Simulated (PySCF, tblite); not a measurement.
**C5H13GaN2: geometry, infrared bands and NMR shifts**

Wanted: the infrared bands and NMR shifts of C5H13GaN2 (`CC#[N+][GaH2-][CH2]CCN`), by calculation.

Computed with tblite 0.8.0 and PySCF 2.14.0, with density-fitted response routines of our own, on a single molecule in the gas phase. Atoms count from 0, in the outputs and in this text.

## Step 1: Starting geometry

21 atoms, charge 0, multiplicity 1; geometry from: force field or distance geometry start.

Bonds of the start (Å): C0–C1 1.46, C1–N2 1.16, N2–Ga3 1.86, Ga3–C4 2.00, C4–C5 1.53, C5–C6 1.53, C6–N7 1.46, C0–H8 1.11, C0–H9 1.11, C0–H10 1.10, Ga3–H11 1.62, Ga3–H12 1.61, C4–H13 1.12, C4–H14 1.10, C5–H15 1.11, C5–H16 1.12, C6–H17 1.12, C6–H18 1.10, N7–H19 1.05, N7–H20 1.05.

## Step 2: Optimising the geometry with GFN2-xTB

Job settings and geometry (Å):

```
{"job": {"kind": "relax", "xc": "GFN2-xTB", "basis": "xTB"}, "charge": 0, "multiplicity": 1}
C      3.944600     1.192800    -0.848900
C      2.969000     0.281300    -0.250300
N      2.221300    -0.453200     0.243000
Ga     0.974300    -1.609700     1.002400
C     -0.796800    -1.409200     0.100400
C     -1.273200     0.044100     0.146500
C     -2.621600     0.213400    -0.548400
N     -3.035900     1.612000    -0.495600
H      4.566100     0.642000    -1.579700
H      3.387200     2.010700    -1.361300
H      4.582000     1.625000    -0.059900
H      0.806100    -1.270700     2.575400
H      1.484600    -3.131900     0.853500
H     -0.674500    -1.733700    -0.965300
H     -1.532200    -2.061300     0.602300
H     -0.521600     0.697200    -0.339800
H     -1.356800     0.363700     1.214900
H     -3.387400    -0.434100    -0.046500
H     -2.534000    -0.105100    -1.600800
H     -3.279100     1.846100     0.496100
H     -3.931100     1.697300    -1.045100
```

Command:

```console
$ OMP_NUM_THREADS=1 python probes_run.py task.json out
```

One launch serves the whole session: the jobs run in the order shown.

What it wrote:

```text
step      E/eV     max force
  0    -661.03567    2.328
  1    -661.22859    1.666
  2    -661.30962    3.560
  3    -661.35732    2.850
  4    -661.40422    0.422
  5    -661.42189    0.392
  6    -661.45761    0.654
  7    -661.47464    0.527
  8    -661.49300    0.369
  9    -661.50530    0.332
 10    -661.51590    0.295
 11    -661.52193    0.203
 12    -661.52737    0.202
 13    -661.53388    0.280
 14    -661.53946    0.287
 15    -661.54298    0.143
 16    -661.54525    0.114
 17    -661.54715    0.150
 18    -661.54866    0.148
 19    -661.54964    0.085
 20    -661.55042    0.062
 21    -661.55131    0.123
 22    -661.55224    0.127
 23    -661.55293    0.080
 24    -661.55337    0.051
 25    -661.55378    0.084
 26    -661.55425    0.109
 27    -661.55465    0.075
 28    -661.55491    0.042
 29    -661.55514    0.054
 30    -661.55547    0.102
 31    -661.55594    0.123
 32    -661.55642    0.087
 33    -661.55677    0.044
 34    -661.55704    0.045
 35    -661.55733    0.085
 36    -661.55768    0.093
 37    -661.55802    0.058
 38    -661.55830    0.042
 39    -661.55854    0.056
 40    -661.55878    0.057
 41    -661.55900    0.040
 42    -661.55917    0.034
 43    -661.55933    0.033
 44    -661.55950    0.045
 45    -661.55970    0.038
 46    -661.55989    0.047
 47    -661.56005    0.037
 48    -661.56018    0.037
 49    -661.56030    0.032
 50    -661.56043    0.029
 51    -661.56057    0.035
 52    -661.56073    0.047
 53    -661.56091    0.054
 54    -661.56109    0.039
 55    -661.56125    0.036
 56    -661.56139    0.025
 57    -661.56151    0.039
 58    -661.56165    0.036
 59    -661.56180    0.035
 60    -661.56195    0.035
 61    -661.56206    0.030
 62    -661.56213    0.022
 63    -661.56218    0.020
 64    -661.56222    0.016
 65    -661.56226    0.022
 66    -661.56230    0.020
 67    -661.56234    0.014
 68    -661.56237    0.012
 69    -661.56240    0.019
 70    -661.56244    0.019
 71    -661.56247    0.015
 72    -661.56250    0.011
 73    -661.56252    0.012
 74    -661.56254    0.016
 75    -661.56256    0.016
 76    -661.56258    0.014
 77    -661.56260    0.010
 78    -661.56261    0.009
```

Along the way: (not every step is listed)

| step | energy from step 0 (eV) | largest force (eV/Å) |
| --- | --- | --- |
| 0 | 0.0000 | 2.3281 |
| 1 | -0.1929 | 1.6660 |
| 2 | -0.2740 | 3.5602 |
| 3 | -0.3216 | 2.8499 |
| 4 | -0.3686 | 0.4223 |
| 5 | -0.3862 | 0.3917 |
| 6 | -0.4219 | 0.6536 |
| 7 | -0.4390 | 0.5268 |
| 8 | -0.4573 | 0.3691 |
| 14 | -0.5038 | 0.2869 |
| 20 | -0.5148 | 0.0620 |
| 26 | -0.5186 | 0.1087 |
| 32 | -0.5208 | 0.0871 |
| 38 | -0.5226 | 0.0424 |
| 44 | -0.5238 | 0.0455 |
| 50 | -0.5248 | 0.0292 |
| 56 | -0.5257 | 0.0254 |
| 62 | -0.5265 | 0.0224 |
| 68 | -0.5267 | 0.0124 |
| 73 | -0.5268 | 0.0124 |
| 74 | -0.5269 | 0.0162 |
| 75 | -0.5269 | 0.0161 |
| 76 | -0.5269 | 0.0142 |
| 77 | -0.5269 | 0.0102 |
| 78 | -0.5269 | 0.0093 |

Close pairs (by a distance rule), those that changed most:

| bond | before (Å) | after (Å) | change (Å) |
| --- | --- | --- | --- |
| N2–Ga3 | 1.863 | 2.009 | +0.146 |
| Ga3–H11 | 1.618 | 1.548 | -0.070 |
| Ga3–H12 | 1.612 | 1.548 | -0.064 |
| N7–H20 | 1.054 | 1.015 | -0.039 |
| C0–C1 | 1.463 | 1.425 | -0.038 |
| N7–H19 | 1.048 | 1.015 | -0.032 |
| C0–H9 | 1.115 | 1.090 | -0.024 |
| Ga3–C4 | 1.998 | 2.021 | +0.023 |

The end geometry stands in the next job.

## Step 3: Harmonic vibrations with GFN2-xTB

Job settings and geometry (Å):

```
{"job": {"kind": "ir", "xc": "GFN2-xTB", "basis": "xTB"}, "charge": 0, "multiplicity": 1}
C      3.862625     1.155567    -0.822838
C      2.914084     0.260649    -0.249104
N      2.144515    -0.458717     0.206623
Ga     0.872152    -1.720273     1.114587
C     -0.821133    -1.474163     0.039052
C     -1.305373    -0.023679     0.161804
C     -2.641067     0.211666    -0.540686
N     -2.978855     1.628395    -0.505845
H      4.490483     0.616558    -1.532480
H      3.339364     1.960351    -1.339522
H      4.488076     1.577674    -0.036092
H      1.001441    -1.020294     2.489019
H      1.796584    -2.952789     0.960786
H     -0.670923    -1.721070    -1.021401
H     -1.621780    -2.142628     0.385847
H     -0.567202     0.660367    -0.271125
H     -1.411510     0.239061     1.221383
H     -3.410938    -0.430448    -0.077361
H     -2.556026    -0.077892    -1.593225
H     -3.058934     1.938510     0.457793
H     -3.874506     1.790099    -0.954404
```

What it wrote:

```text
mode    cm-1     km/mol
  1      -8.7      0.33
  2      13.0      6.90
  3      26.1      7.92
  4      47.5      0.49
  5      63.3      0.39
  6      82.2      1.55
  7     113.0      2.16
  8     154.7      7.23
  9     196.3     10.51
 10     242.8     12.94
 11     273.6     37.83
 12     343.3     47.16
 13     355.9      3.45
 14     356.8     16.13
 15     419.3     57.25
 16     495.7     14.15
 17     559.0    143.02
 18     596.1     95.42
 19     644.0    310.63
 20     732.1    414.26
 21     797.9      2.58
 22     911.6    118.70
 23     960.8     27.95
 24     983.0      5.27
 25     986.1     17.66
 26     986.6     20.18
 27    1006.3     38.62
 28    1052.3      8.47
 29    1097.5     10.63
 30    1118.1     15.58
 31    1173.9     47.79
 32    1214.7      9.23
 33    1256.5      1.08
 34    1281.7      3.69
 35    1310.1      1.57
 36    1356.5     47.55
 37    1370.4     15.37
 38    1392.2     19.79
 39    1393.6     20.73
 40    1466.5      1.08
 41    1482.1      0.06
 42    1494.9      1.86
 43    1566.8     28.85
 44    1667.0    123.46
 45    1749.9    547.86
 46    2358.5    114.68
 47    2809.3     93.29
 48    2861.9     55.80
 49    2884.4     48.14
 50    2906.5     45.67
 51    2930.8     45.12
 52    2946.4     66.49
 53    3011.9      0.50
 54    3012.4      0.47
 55    3015.3      1.61
 56    3378.8     15.13
 57    3409.9     17.10
```

Which atoms move in the most intense modes:

| cm⁻¹ | km/mol | atoms |
| --- | --- | --- |
| 559 | 143.0 | H12 32 %, H11 24 %, H14 16 %, C4 13 % |
| 596 | 95.4 | C4 53 %, H13 14 % |
| 644 | 310.6 | H11 21 %, H14 21 %, H13 19 %, H12 14 % |
| 732 | 414.3 | H11 50 %, H12 48 % |
| 912 | 118.7 | H19 30 %, H20 14 % |
| 1667 | 123.5 | H11 50 %, H12 49 % |
| 1750 | 547.9 | H12 50 %, H11 48 % |
| 2358 | 114.7 | C1 61 %, N2 38 % |

## Step 4: Shielding tensors: PBE0/pcSseg-1

The job, as its differences from that of step 3:

```diff
@@ -1,2 +1,2 @@
-{"job": {"kind": "ir", "xc": "GFN2-xTB", "basis": "xTB"}, "charge": 0, "multiplicity": 1}
+{"job": {"kind": "nmr", "xc": "PBE0", "basis": "pcSseg-1"}, "charge": 0, "multiplicity": 1}
 C      3.862625     1.155567    -0.822838
```

With the program's defaults for keys left out, this is: GIAO PBE0/pcSseg-1 NMR shielding, non-relativistic, gas phase.

What it wrote:

```text
coarse grid: 75696 points
cycle   1  E = -2231.6799629555  dE =  1.445e-01  |g| = 1.060e+00  |ddm| = 4.060e+00
cycle   2  E = -2231.5217562603  dE =  1.582e-01  |g| = 1.398e+00  |ddm| = 1.381e+00
cycle   3  E = -2231.7900785043  dE = -2.683e-01  |g| = 3.603e-01  |ddm| = 9.049e-01
cycle   4  E = -2231.8149621618  dE = -2.488e-02  |g| = 1.033e-01  |ddm| = 2.298e-01
cycle   5  E = -2231.8169369700  dE = -1.975e-03  |g| = 1.212e-02  |ddm| = 7.253e-02
cycle   6  E = -2231.8169706646  dE = -3.369e-05  |g| = 4.682e-03  |ddm| = 1.414e-02
cycle   7  E = -2231.8169757335  dE = -5.069e-06  |g| = 8.963e-04  |ddm| = 4.430e-03
final grid: 161152 points
cycle   8  E = -2231.8169176058  dE =  9.749e-08  |g| = 1.266e-03  |ddm| = 2.399e-03
cycle   9  E = -2231.8169169725  dE =  6.333e-07  |g| = 2.147e-03  |ddm| = 2.544e-03
cycle  10  E = -2231.8169179239  dE = -9.514e-07  |g| = 4.216e-04  |ddm| = 1.525e-03
cycle  11  E = -2231.8169179614  dE = -3.745e-08  |g| = 3.217e-05  |ddm| = 2.473e-04
cycle  12  E = -2231.8169179616  dE = -2.419e-10  |g| = 6.022e-06  |ddm| = 3.270e-05
converged SCF energy = -2231.8169179616

GIAO shielding tensors (ppm)
atom      isotropic    diamagn.    paramagn.     s11        s22        s33       span
  0 C      186.127     249.259     -63.131    178.006    178.316    202.060     24.054
  1 C       58.466     273.831    -215.365    -48.596    -46.119    270.114    318.711
  2 N       17.482     338.809    -321.327   -138.157   -135.835    326.438    464.594
  3 Ga    1499.525    2637.139   -1137.614   1441.703   1459.883   1596.990    155.287
  4 C      175.671     252.241     -76.570    167.009    170.724    189.279     22.270
  5 C      149.191     249.680    -100.489    128.974    146.047    172.552     43.578
  6 C      132.070     245.693    -113.623    110.388    126.281    159.539     49.151
  7 N      227.711     311.424     -83.713    186.085    238.854    258.193     72.108
  8 H       29.416      24.984       4.433     24.430     27.141     36.678     12.248
  9 H       29.329      30.324      -0.995     24.074     27.854     36.058     11.984
 10 H       29.398      25.197       4.201     24.410     27.181     36.603     12.194
 11 H       27.672      29.630      -1.958     21.748     23.575     37.695     15.947
 12 H       27.546      28.346      -0.800     20.723     23.375     38.538     17.815
 13 H       31.212      33.328      -2.115     26.811     30.062     36.764      9.953
 14 H       31.303      31.577      -0.274     26.165     30.247     37.497     11.332
 15 H       30.001      36.317      -6.316     24.596     32.100     33.308      8.713
 16 H       30.082      34.397      -4.316     24.882     31.755     33.609      8.727
 17 H       28.559      30.773      -2.213     23.231     29.853     32.595      9.364
 18 H       29.075      31.490      -2.415     24.809     30.174     32.243      7.434
 19 H       31.531      30.874       0.657     24.621     30.632     39.338     14.717
 20 H       30.950      27.804       3.147     23.281     27.764     41.806     18.525
```

Wall time 88 s (1 thread of Arm Neoverse N1, shared host); peak memory 0.96 GiB.

The references, computed at this level on geometries of the same kind, shield at (ppm): 1H TMS 31.72, 13C TMS 186.9, 15N NH3 267.7. Their shielding less the atom's gives the shift. The references are single molecules in the gas phase, so shifts against H2O, NH3, PH3, H3PO4 or CFCl3 are not on the usual liquid scales and can be off by tens of ppm. Atoms listed in one row are averaged.

| atoms | environment | σ (ppm) | δ (ppm) |
| --- | --- | --- | --- |
| C1 | nitrilium-type carbon | 58.5 | 128.5 |
| C6 | sp3 CH2 bonded to N | 132.1 | 54.9 |
| C5 | sp3 CH2 | 149.2 | 37.7 |
| C4 | sp3 CH2 bonded to Ga | 175.7 | 11.3 |
| C0 | methyl carbon α to a nitrile | 186.1 | 0.8 |
| H11, H12 | hydrogen on a Ga bonded to C, N | 27.61 | 4.11 |
| H17, H18 | hydrogen on an sp3 CH2 bonded to N | 28.82 | 2.90 |
| H8, H9, H10 | hydrogen on a methyl carbon α to a nitrile | 29.38 | 2.34 |
| H15, H16 | hydrogen on an sp3 CH2 | 30.04 | 1.68 |
| H19, H20 | hydrogen on an amine nitrogen | 31.24 | 0.48 |
| H13, H14 | hydrogen on an sp3 CH2 bonded to Ga | 31.26 | 0.46 |
| N2 | donor nitrogen of a Lewis adduct | 17.5 | 250.2 |
| N7 | amine nitrogen | 227.7 | 40.0 |
| Ga3 | Ga bonded to C, N, 2 H | 1500 | – |

The run also stored atomic charges by several schemes (e):

| atoms | Mulliken | IAO | Hirshfeld | ESP fit |
| --- | --- | --- | --- | --- |
| C0 | -0.19 | -0.46 | -0.06 | -0.59 |
| C1 | 0.19 | 0.24 | 0.18 | 0.52 |
| N2 | -0.46 | -0.13 | -0.08 | -0.37 |
| Ga3 | 0.63 | 0.39 | 0.26 | 0.60 |
| C4 | -0.60 | -0.54 | -0.20 | -0.53 |
| C5 | -0.28 | -0.24 | -0.08 | 0.33 |
| C6 | -0.03 | -0.14 | -0.03 | 0.32 |
| N7 | -0.46 | -0.58 | -0.25 | -1.03 |

Mayer bond orders: C0–C1 1.06, C1–N2 2.79, N2–Ga3 0.24, Ga3–C4 0.80, C4–C5 1.02, C5–C6 1.03, C6–N7 1.02.

## Step 5: What came out

| quantity | value |
| --- | --- |
| strongest single infrared mode (GFN2-xTB) | 1750 cm⁻¹, 548 km/mol |
| zero-point energy (GFN2-xTB) | 103.4 kcal/mol |
| 13C shifts against TMS (PBE0/pcSseg-1) | 128.5, 54.9, 37.7, 11.3, 0.8 ppm |
| 1H shifts against TMS (PBE0/pcSseg-1, means over atoms taken as alike) | 4.11, 2.90, 2.34, 1.68, 0.48, 0.46 ppm |
| 15N shifts against NH3 (PBE0/pcSseg-1) | 250.2, 40.0 ppm |
| shieldings of Ga (PBE0/pcSseg-1) | Ga3 1499.5 ppm |

What this shows: The optimisation took 78 steps and gained 0.527 eV; among the close pairs (by a distance rule), N2–Ga3 changed most, from 1.863 to 2.009 Å. The lowest mode is slightly imaginary (9i cm⁻¹), a soft motion within the noise of the Hessian, so the minimum is not strictly shown. The strongest single mode, at 1750 cm⁻¹, moves mainly H12 and H11. GFN2-xTB is a fitted tight-binding method: band positions and strengths are rough. Its intensities can rank the bands wrongly. At PBE0/pcSseg-1: The widest tensor belongs to N2: span 465 ppm, with a paramagnetic part of -321 ppm. Spin-orbit coupling is left out, which matters for shieldings and couplings at and beside the heavy atoms.
